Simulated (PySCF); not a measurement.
# AgF₆ (-3): ligand-field states

What do calculations give for the ligand-field states of AgF₆ (-3)?

Programs: PySCF 2.14.0, with routines of our own; each step states its level. All values are computed. Atoms count from 0.

## (1) The starting structure

7 atoms, charge -3, states of the metal's open shell are computed; geometry from: model geometry, bond lengths from ionic radii.

## (2) Ligand-field states: state-averaged CASSCF in water

What the job is given:

```
{"job": {"kind": "lf", "basis": {"metal": "x2c-TZVPall", "ligand": "x2c-SVPall"}, "nevpt": true, "solvent": "water"}, "charge": -3, "metal": "Ag", "open_shell": "d8"}
Ag     0.000000     0.000000     0.000000
F      0.000000     0.000000     2.050000
F      0.000000     0.000000    -2.050000
F      2.050000     0.000000     0.000000
F     -2.050000     0.000000     0.000000
F      0.000000     2.050000     0.000000
F     -0.000000    -2.050000     0.000000
```

With the program's defaults for keys left out, this is: state-averaged CASSCF of the metal d shell, SC-NEVPT2 on the averaged canonical orbitals, state-interaction spin-orbit coupling.

Run with:

```console
OMP_NUM_THREADS=1 python lf_run.py task.json out
```

The driver reads the jobs from task.json and runs them one after another.

Log:

```text
basis functions 147, electrons 104, active (8e, 5o)
stage 1: DIIS on the effective Fock matrix, level shift 0.30
cycle   1  E = -5904.6212839274  dE = -5.905e+03  max|g| = 3.147e+00
cycle   2  E = -5908.5895338517  dE = -3.968e+00  max|g| = 1.295e+00
cycle   3  E = -5909.5578632444  dE = -9.683e-01  max|g| = 7.436e-01
cycle   4  E = -5909.7169365231  dE = -1.591e-01  max|g| = 5.516e-02
cycle   5  E = -5909.7209236488  dE = -3.987e-03  max|g| = 4.417e-02
cycle   6  E = -5909.7214206429  dE = -4.970e-04  max|g| = 2.678e-02
cycle   7  E = -5909.7224301574  dE = -1.010e-03  max|g| = 6.751e-03
cycle   8  E = -5909.7222047166  dE =  2.254e-04  max|g| = 8.065e-03
cycle   9  E = -5909.7221751449  dE =  2.957e-05  max|g| = 8.265e-03
cycle  10  E = -5909.7221600917  dE =  1.505e-05  max|g| = 8.362e-03
cycle  11  E = -5909.7221395541  dE =  2.054e-05  max|g| = 8.566e-03
cycle  12  E = -5909.7221379695  dE =  1.585e-06  max|g| = 8.589e-03
cycle  13  E = -5909.7220145700  dE =  1.234e-04  max|g| = 9.456e-03
cycle  14  E = -5909.7219024556  dE =  1.121e-04  max|g| = 9.363e-03
cycle  15  E = -5909.7218110060  dE =  9.145e-05  max|g| = 9.264e-03
cycle  16  E = -5909.7217095925  dE =  1.014e-04  max|g| = 1.165e-02
cycle  17  E = -5909.7212936856  dE =  4.159e-04  max|g| = 1.442e-02
cycle  18  E = -5909.7207703828  dE =  5.233e-04  max|g| = 1.713e-02
cycle  19  E = -5909.7199962656  dE =  7.741e-04  max|g| = 2.052e-02
stage 2: quasi-Newton rotations from the point of smallest gradient
cycle  21  E = -5909.7225639276  dE = -1.338e-04  max|g| = 8.208e-03
cycle  22  E = -5909.7226167120  dE = -5.278e-05  max|g| = 1.384e-03
cycle  23  E = -5909.7226193599  dE = -2.648e-06  max|g| = 3.654e-04
cycle  24  E = -5909.7226195601  dE = -2.003e-07  max|g| = 1.471e-04
cycle  25  E = -5909.7226195850  dE = -2.489e-08  max|g| = 4.663e-05
cycle  26  E = -5909.7226195859  dE = -8.858e-10  max|g| = 7.334e-06
converged average energy = -5909.7226195859

 mult deg   label        CASSCF/cm-1   NEVPT2/cm-1
   3   1   3A2g                0.0           0.0
   1   2   1Eg             12723.6        9868.3
   1   1   1A1g            22921.4       18829.3
   3   3   3T2g            17078.9       23177.6
   3   3   3T1g            25059.0       30759.4
   1   3   1T2g            29197.2       33359.6
   1   3   1T1g            33418.9       36732.3
   3   3   3T1g            39165.3       48804.6
   1   3   1T2g            50016.2       59546.5
   1   2   1Eg             49990.4       59596.7
   1   1   1A1g            71454.6       74939.4

spin-orbit levels / cm-1
      0.00  x3  3A2g 0.99
   9693.27  x2  1Eg 0.97
  18689.65  x1  1A1g 0.96 3T1g 0.04
  22603.76  x2  3T2g 0.91 3T1g 0.07
  22687.02  x3  3T2g 0.96
  23712.40  x3  3T2g 0.95
  24358.61  x1  3T2g 1.00
  30541.13  x1  3T1g 0.95 1A1g 0.04
  30765.77  x3  3T1g 0.95 3T2g 0.03
  31486.10  x3  3T1g 0.94 3T2g 0.03
  31914.76  x2  3T1g 0.91 3T2g 0.06
  33493.68  x3  1T2g 0.94
  37222.10  x3  1T1g 0.97
  48699.83  x1  3T1g 0.97
  49163.41  x3  3T1g 0.99
  49401.16  x2  3T1g 0.99
  49555.12  x3  3T1g 0.96
  60126.87  x3  1T2g 0.98
  60139.17  x2  1Eg 0.99
  75766.48  x1  1A1g 0.98
```

Wall time 15 s (1 thread of Intel Xeon Platinum 8375C at 2.90GHz, shared host); peak memory 0.36 GiB.

Warnings kept with the result: strongly covalent, metal-shell active space is small for this complex.

In short:

```
             quantity      value
spin-orbit constant ζ  1682 cm⁻¹
```

Powder susceptibility:

```
T (K)  χT (cm³ K/mol)  μ(eff)
    2           1.202    3.10
    5           1.202    3.10
   10           1.202    3.10
   20           1.202    3.10
   30           1.203    3.10
   50           1.204    3.10
   75           1.205    3.10
  100           1.206    3.11
  150           1.209    3.11
  200           1.211    3.11
  250           1.214    3.12
  300           1.216    3.12
```

The fields below are evaluated on a grid from the run's orbitals.

The spin density lies nearest to Ag0 74 %.

## (3) Ligand-field states: state-averaged CASSCF (bond length × 0.92) in water

What the job is given:

```
{"job": {"kind": "lf", "basis": {"metal": "x2c-TZVPall", "ligand": "x2c-SVPall"}, "nevpt": true, "solvent": "water", "reuse": true}, "charge": -3, "metal": "Ag", "open_shell": "d8"}
Ag     0.000000     0.000000     0.000000
F      0.000000     0.000000     1.886000
F      0.000000     0.000000    -1.886000
F      1.886000     0.000000     0.000000
F     -1.886000     0.000000     0.000000
F      0.000000     1.886000     0.000000
F     -0.000000    -1.886000     0.000000
```

With the program's defaults for keys left out, this is: state-averaged CASSCF of the metal d shell, SC-NEVPT2 on the averaged canonical orbitals, state-interaction spin-orbit coupling.

Log:

```text
basis functions 147, electrons 104, active (8e, 5o)
start from the orbitals of the previous structure
stage 1: DIIS on the effective Fock matrix, level shift 0.30
cycle   1  E = -5906.6867446261  dE = -5.907e+03  max|g| = 9.918e+00
cycle   2  E = -5909.5075836550  dE = -2.821e+00  max|g| = 4.211e-01
cycle   3  E = -5909.6058648143  dE = -9.828e-02  max|g| = 8.723e-02
cycle   4  E = -5909.6142210894  dE = -8.356e-03  max|g| = 4.343e-02
cycle   5  E = -5909.6165901058  dE = -2.369e-03  max|g| = 2.295e-02
cycle   6  E = -5909.6170455370  dE = -4.554e-04  max|g| = 1.393e-02
cycle   7  E = -5909.6171880595  dE = -1.425e-04  max|g| = 7.555e-03
cycle   8  E = -5909.6172358306  dE = -4.777e-05  max|g| = 4.078e-03
cycle   9  E = -5909.6172478389  dE = -1.201e-05  max|g| = 1.986e-03
cycle  10  E = -5909.6172502574  dE = -2.418e-06  max|g| = 9.366e-04
cycle  11  E = -5909.6172511439  dE = -8.866e-07  max|g| = 4.192e-04
cycle  12  E = -5909.6172513283  dE = -1.844e-07  max|g| = 1.825e-04
cycle  13  E = -5909.6172513722  dE = -4.386e-08  max|g| = 7.954e-05
cycle  14  E = -5909.6172513786  dE = -6.457e-09  max|g| = 3.432e-05
cycle  15  E = -5909.6172513824  dE = -3.830e-09  max|g| = 1.787e-05
cycle  16  E = -5909.6172513843  dE = -1.863e-09  max|g| = 1.098e-05
cycle  17  E = -5909.6172513848  dE = -5.075e-10  max|g| = 8.495e-06
converged average energy = -5909.6172513848

 mult deg   label        CASSCF/cm-1   NEVPT2/cm-1
   3   1   3A2g                0.0           0.0
   1   2   1Eg             13072.6       10016.1
   1   1   1A1g            24212.6       19168.7
   3   3   3T2g            25209.4       29789.2
   3   3   3T1g            34031.8       37185.3
   1   3   1T2g            37306.8       39916.9
   1   3   1T1g            41539.9       43244.2
   3   3   3T1g            54064.7       61966.0
   1   3   1T2g            65205.4       72220.2
   1   2   1Eg             65305.9       72288.1
   1   1   1A1g            85538.9       87303.8

spin-orbit levels / cm-1
      0.00  x3  3A2g 0.99
   9906.88  x2  1Eg 0.99
  19091.01  x1  1A1g 0.98
  29199.92  x2  3T2g 0.93 3T1g 0.06
  29301.94  x3  3T2g 0.97
  30266.33  x3  3T2g 0.96
  30900.20  x1  3T2g 1.00
  37393.98  x1  3T1g 0.97
  37403.75  x3  3T1g 0.96
  37474.04  x3  3T1g 0.92 1T2g 0.04
  37901.25  x2  3T1g 0.93 3T2g 0.05
  40189.48  x3  1T2g 0.94 3T1g 0.05
  43645.85  x3  1T1g 0.98
  61264.72  x1  3T1g 0.98
  61977.60  x3  3T1g 0.99
  62729.01  x2  3T1g 0.99
  62769.58  x3  3T1g 0.97
  72744.57  x3  1T2g 0.98
  72763.02  x2  1Eg 0.99
  88018.50  x1  1A1g 0.98
```

It took 9.1 s on 1 thread of Intel Xeon Platinum 8375C at 2.90GHz, shared host; peak memory 0.38 GiB.

Warnings kept with the result: strongly covalent, metal-shell active space is small for this complex.

In short:

```
             quantity      value
spin-orbit constant ζ  1686 cm⁻¹
```

Powder susceptibility:

```
T (K)  χT (cm³ K/mol)  μ(eff)
    2           1.152    3.04
   20           1.152    3.04
  100           1.155    3.04
  300           1.162    3.05
```

## (4) Ligand-field states: state-averaged CASSCF (bond length × 0.95) in water

What the job is given:

```
{"job": {"kind": "lf", "basis": {"metal": "x2c-TZVPall", "ligand": "x2c-SVPall"}, "nevpt": true, "solvent": "water", "reuse": true}, "charge": -3, "metal": "Ag", "open_shell": "d8"}
Ag     0.000000     0.000000     0.000000
F      0.000000     0.000000     1.947500
F      0.000000     0.000000    -1.947500
F      1.947500     0.000000     0.000000
F     -1.947500     0.000000     0.000000
F      0.000000     1.947500     0.000000
F     -0.000000    -1.947500     0.000000
```

With the program's defaults for keys left out, this is: state-averaged CASSCF of the metal d shell, SC-NEVPT2 on the averaged canonical orbitals, state-interaction spin-orbit coupling.

Log:

```text
basis functions 147, electrons 104, active (8e, 5o)
start from the orbitals of the previous structure
stage 1: DIIS on the effective Fock matrix, level shift 0.30
cycle   1  E = -5909.1296689276  dE = -5.909e+03  max|g| = 4.440e+00
cycle   2  E = -5909.6588326332  dE = -5.292e-01  max|g| = 1.606e-01
cycle   3  E = -5909.6759326240  dE = -1.710e-02  max|g| = 3.614e-02
cycle   4  E = -5909.6774019421  dE = -1.469e-03  max|g| = 1.408e-02
cycle   5  E = -5909.6776174405  dE = -2.155e-04  max|g| = 8.744e-03
cycle   6  E = -5909.6776849174  dE = -6.748e-05  max|g| = 5.210e-03
cycle   7  E = -5909.6777035930  dE = -1.868e-05  max|g| = 2.933e-03
cycle   8  E = -5909.6777093185  dE = -5.726e-06  max|g| = 1.492e-03
cycle   9  E = -5909.6777107583  dE = -1.440e-06  max|g| = 7.690e-04
cycle  10  E = -5909.6777111595  dE = -4.011e-07  max|g| = 3.589e-04
cycle  11  E = -5909.6777112492  dE = -8.975e-08  max|g| = 1.597e-04
cycle  12  E = -5909.6777112629  dE = -1.369e-08  max|g| = 6.979e-05
cycle  13  E = -5909.6777112709  dE = -8.026e-09  max|g| = 3.120e-05
cycle  14  E = -5909.6777112722  dE = -1.288e-09  max|g| = 1.362e-05
cycle  15  E = -5909.6777112724  dE = -2.010e-10  max|g| = 5.868e-06
converged average energy = -5909.6777112724

 mult deg   label        CASSCF/cm-1   NEVPT2/cm-1
   3   1   3A2g                0.0           0.0
   1   2   1Eg             12961.0       10000.2
   1   1   1A1g            23748.7       19095.6
   3   3   3T2g            21663.5       26773.1
   3   3   3T1g            30205.5       34236.7
   1   3   1T2g            33809.9       36957.2
   1   3   1T1g            38034.2       40319.7
   3   3   3T1g            47457.9       55996.0
   1   3   1T2g            58534.1       66433.3
   1   2   1Eg             58580.0       66492.2
   1   1   1A1g            79331.9       81722.0

spin-orbit levels / cm-1
      0.00  x3  3A2g 0.99
   9865.47  x2  1Eg 0.98
  18995.02  x1  1A1g 0.98
  26187.79  x2  3T2g 0.93 3T1g 0.06
  26285.46  x3  3T2g 0.97
  27273.51  x3  3T2g 0.96
  27913.45  x1  3T2g 1.00
  34291.79  x1  3T1g 0.97
  34381.47  x3  3T1g 0.95
  34688.57  x3  3T1g 0.93 1T2g 0.03 3T2g 0.03
  35117.60  x2  3T1g 0.92 3T2g 0.06
  37181.95  x3  1T2g 0.94 3T1g 0.04
  40754.48  x3  1T1g 0.97
  55515.78  x1  3T1g 0.98
  56139.24  x3  3T1g 0.99
  56708.10  x2  3T1g 0.99
  56784.92  x3  3T1g 0.96
  66983.13  x3  1T2g 0.98
  66994.77  x2  1Eg 0.99
  82482.82  x1  1A1g 0.98
```

Wall time 8.7 s (1 thread of Intel Xeon Platinum 8375C at 2.90GHz, shared host); peak memory 0.37 GiB.

Warnings kept with the result: strongly covalent, metal-shell active space is small for this complex.

From this job:

```
             quantity      value
spin-orbit constant ζ  1686 cm⁻¹
```

Powder susceptibility:

```
T (K)  χT (cm³ K/mol)  μ(eff)
    2           1.172    3.06
   20           1.173    3.06
  100           1.176    3.07
  300           1.184    3.08
```

## (5) Ligand-field states: state-averaged CASSCF (bond length × 0.98) in water

What the job is given:

```
{"job": {"kind": "lf", "basis": {"metal": "x2c-TZVPall", "ligand": "x2c-SVPall"}, "nevpt": true, "solvent": "water", "reuse": true}, "charge": -3, "metal": "Ag", "open_shell": "d8"}
Ag     0.000000     0.000000     0.000000
F      0.000000     0.000000     2.009000
F      0.000000     0.000000    -2.009000
F      2.009000     0.000000     0.000000
F     -2.009000     0.000000     0.000000
F      0.000000     2.009000     0.000000
F     -0.000000    -2.009000     0.000000
```

With the program's defaults for keys left out, this is: state-averaged CASSCF of the metal d shell, SC-NEVPT2 on the averaged canonical orbitals, state-interaction spin-orbit coupling.

Log:

```text
basis functions 147, electrons 104, active (8e, 5o)
start from the orbitals of the previous structure
stage 1: DIIS on the effective Fock matrix, level shift 0.30
cycle   1  E = -5909.3059868634  dE = -5.909e+03  max|g| = 3.406e+00
cycle   2  E = -5909.6967492321  dE = -3.908e-01  max|g| = 1.482e-01
cycle   3  E = -5909.7100255775  dE = -1.328e-02  max|g| = 3.634e-02
cycle   4  E = -5909.7112192443  dE = -1.194e-03  max|g| = 1.405e-02
cycle   5  E = -5909.7114204457  dE = -2.012e-04  max|g| = 8.692e-03
cycle   6  E = -5909.7114841507  dE = -6.370e-05  max|g| = 5.200e-03
cycle   7  E = -5909.7115019667  dE = -1.782e-05  max|g| = 2.974e-03
cycle   8  E = -5909.7115090696  dE = -7.103e-06  max|g| = 1.570e-03
cycle   9  E = -5909.7115105388  dE = -1.469e-06  max|g| = 7.707e-04
cycle  10  E = -5909.7115109424  dE = -4.036e-07  max|g| = 3.779e-04
cycle  11  E = -5909.7115110379  dE = -9.548e-08  max|g| = 1.710e-04
cycle  12  E = -5909.7115110606  dE = -2.268e-08  max|g| = 7.190e-05
cycle  13  E = -5909.7115110668  dE = -6.235e-09  max|g| = 3.128e-05
cycle  14  E = -5909.7115110686  dE = -1.779e-09  max|g| = 1.444e-05
cycle  15  E = -5909.7115110688  dE = -2.474e-10  max|g| = 6.221e-06
converged average energy = -5909.7115110688

 mult deg   label        CASSCF/cm-1   NEVPT2/cm-1
   3   1   3A2g                0.0           0.0
   1   2   1Eg             12826.6        9938.1
   1   1   1A1g            23258.0       18957.0
   3   3   3T2g            18737.8       24418.9
   3   3   3T1g            26953.8       31949.5
   1   3   1T2g            30885.0       34617.6
   1   3   1T1g            35106.6       37993.6
   3   3   3T1g            42124.9       51305.3
   1   1   1G              53080.8       61925.1
   1   4   1G              53080.7       61951.0
   1   1   1A1g            74287.1       77317.4

spin-orbit levels / cm-1
      0.00  x3  3A2g 0.99
   9778.10  x2  1Eg 0.98
  18832.15  x1  1A1g 0.97 3T1g 0.03
  23839.71  x2  3T2g 0.92 3T1g 0.07
  23929.71  x3  3T2g 0.96
  24940.93  x1  3T2g 0.95
  24941.00  x2  3T2g 0.95
  25585.28  x1  3T2g 1.00
  31840.76  x1  3T1g 0.96 1A1g 0.03
  32012.32  x3  3T1g 0.95 3T2g 0.03
  32568.95  x3  3T1g 0.94 3T2g 0.03
  32998.28  x2  3T1g 0.92 3T2g 0.06
  34788.27  x3  1T2g 0.94 3T1g 0.04
  38461.83  x3  1T1g 0.97
  51053.56  x1  3T1g 0.97
  51580.84  x3  3T1g 0.99
  51951.46  x2  3T1g 0.99
  52072.96  x1  3T1g 0.96
  52073.37  x2  3T1g 0.96
  62479.03  x2  1G 0.99
  62495.39  x1  1G 0.98
  62520.96  x2  1G 0.98
  78120.16  x1  1A1g 0.98
```

Run time: 9.3 s. Hardware: 1 thread of Intel Xeon Platinum 8375C at 2.90GHz, shared host; peak memory 0.37 GiB.

Warnings kept with the result: strongly covalent, metal-shell active space is small for this complex.

From this job:

```
             quantity      value
spin-orbit constant ζ  1685 cm⁻¹
```

Powder susceptibility:

```
T (K)  χT (cm³ K/mol)  μ(eff)
    2           1.191    3.09
   20           1.191    3.09
  100           1.195    3.09
  300           1.204    3.10
```

## (6) Ligand-field states: state-averaged CASSCF (bond length × 1.02) in water

What the job is given:

```
{"job": {"kind": "lf", "basis": {"metal": "x2c-TZVPall", "ligand": "x2c-SVPall"}, "nevpt": true, "solvent": "water", "reuse": true}, "charge": -3, "metal": "Ag", "open_shell": "d8"}
Ag     0.000000     0.000000     0.000000
F      0.000000     0.000000     2.091000
F      0.000000     0.000000    -2.091000
F      2.091000     0.000000     0.000000
F     -2.091000     0.000000     0.000000
F      0.000000     2.091000     0.000000
F     -0.000000    -2.091000     0.000000
```

With the program's defaults for keys left out, this is: state-averaged CASSCF of the metal d shell, SC-NEVPT2 on the averaged canonical orbitals, state-interaction spin-orbit coupling.

Log:

```text
basis functions 147, electrons 104, active (8e, 5o)
start from the orbitals of the previous structure
stage 1: DIIS on the effective Fock matrix, level shift 0.30
cycle   1  E = -5909.2126140382  dE = -5.909e+03  max|g| = 3.550e+00
cycle   2  E = -5909.7064818332  dE = -4.939e-01  max|g| = 1.700e-01
cycle   3  E = -5909.7240845375  dE = -1.760e-02  max|g| = 4.324e-02
cycle   4  E = -5909.7257940074  dE = -1.709e-03  max|g| = 1.894e-02
cycle   5  E = -5909.7261326941  dE = -3.387e-04  max|g| = 1.136e-02
cycle   6  E = -5909.7262315351  dE = -9.884e-05  max|g| = 6.636e-03
cycle   7  E = -5909.7262537324  dE = -2.220e-05  max|g| = 4.456e-03
cycle   8  E = -5909.7262082038  dE =  4.553e-05  max|g| = 4.012e-03
cycle   9  E = -5909.7262403525  dE = -3.215e-05  max|g| = 2.683e-03
cycle  10  E = -5909.7262313663  dE =  8.986e-06  max|g| = 2.934e-03
cycle  11  E = -5909.7262190794  dE =  1.229e-05  max|g| = 3.216e-03
cycle  12  E = -5909.7261953742  dE =  2.371e-05  max|g| = 3.693e-03
cycle  13  E = -5909.7260726641  dE =  1.227e-04  max|g| = 5.534e-03
cycle  14  E = -5909.7257841028  dE =  2.886e-04  max|g| = 8.360e-03
cycle  15  E = -5909.7249076947  dE =  8.764e-04  max|g| = 1.364e-02
cycle  16  E = -5909.7227212401  dE =  2.186e-03  max|g| = 2.150e-02
stage 2: quasi-Newton rotations from the point of smallest gradient
cycle  18  E = -5909.7262806625  dE = -4.031e-05  max|g| = 3.647e-03
cycle  19  E = -5909.7262926030  dE = -1.194e-05  max|g| = 1.120e-03
cycle  20  E = -5909.7262934458  dE = -8.428e-07  max|g| = 1.700e-04
cycle  21  E = -5909.7262934836  dE = -3.779e-08  max|g| = 5.414e-05
cycle  22  E = -5909.7262934878  dE = -4.140e-09  max|g| = 2.310e-05
cycle  23  E = -5909.7262934881  dE = -3.211e-10  max|g| = 5.397e-06
converged average energy = -5909.7262934881

 mult deg   label        CASSCF/cm-1   NEVPT2/cm-1
   3   1   3A2g                0.0           0.0
   1   2   1Eg             12609.6        9770.2
   1   1   1A1g            22580.3       18665.7
   3   3   3T2g            15614.6       22166.0
   3   3   3T1g            23349.6       29801.3
   1   3   1T2g            27680.4       32308.1
   1   3   1T1g            31902.0       35665.8
   3   3   3T1g            36601.9       46738.5
   1   3   1T2g            47335.2       57609.5
   1   2   1Eg             47287.5       57659.5
   1   1   1A1g            68970.8       72949.0

spin-orbit levels / cm-1
      0.00  x3  3A2g 0.99
   9582.81  x2  1Eg 0.97
  18514.54  x1  1A1g 0.96 3T1g 0.04
  21597.68  x2  3T2g 0.91 3T1g 0.07
  21673.73  x3  3T2g 0.96 3T1g 0.03
  22711.68  x3  3T2g 0.95
  23359.09  x1  3T2g 1.00
  29476.10  x1  3T1g 0.94 1A1g 0.04
  29751.79  x3  3T1g 0.94 3T2g 0.04
  30627.36  x3  3T1g 0.95 3T2g 0.03
  31054.22  x2  3T1g 0.91 3T2g 0.06
  32407.05  x3  1T2g 0.94
  36176.13  x3  1T1g 0.97
  46770.43  x1  3T1g 0.97
  47173.31  x3  3T1g 0.99
  47283.16  x2  3T1g 0.99
  47470.06  x3  3T1g 0.95
  58196.85  x3  1T2g 0.98
  58214.12  x2  1Eg 0.99
  73796.81  x1  1A1g 0.98
```

Run time: 12 s. Hardware: 1 thread of Intel Xeon Platinum 8375C at 2.90GHz, shared host; peak memory 0.37 GiB.

Warnings kept with the result: strongly covalent, metal-shell active space is small for this complex.

In short:

```
             quantity      value
spin-orbit constant ζ  1679 cm⁻¹
```

Powder susceptibility:

```
T (K)  χT (cm³ K/mol)  μ(eff)
    2           1.211    3.11
   20           1.212    3.11
  100           1.216    3.12
  300           1.226    3.13
```

[end of part 1 of 2]
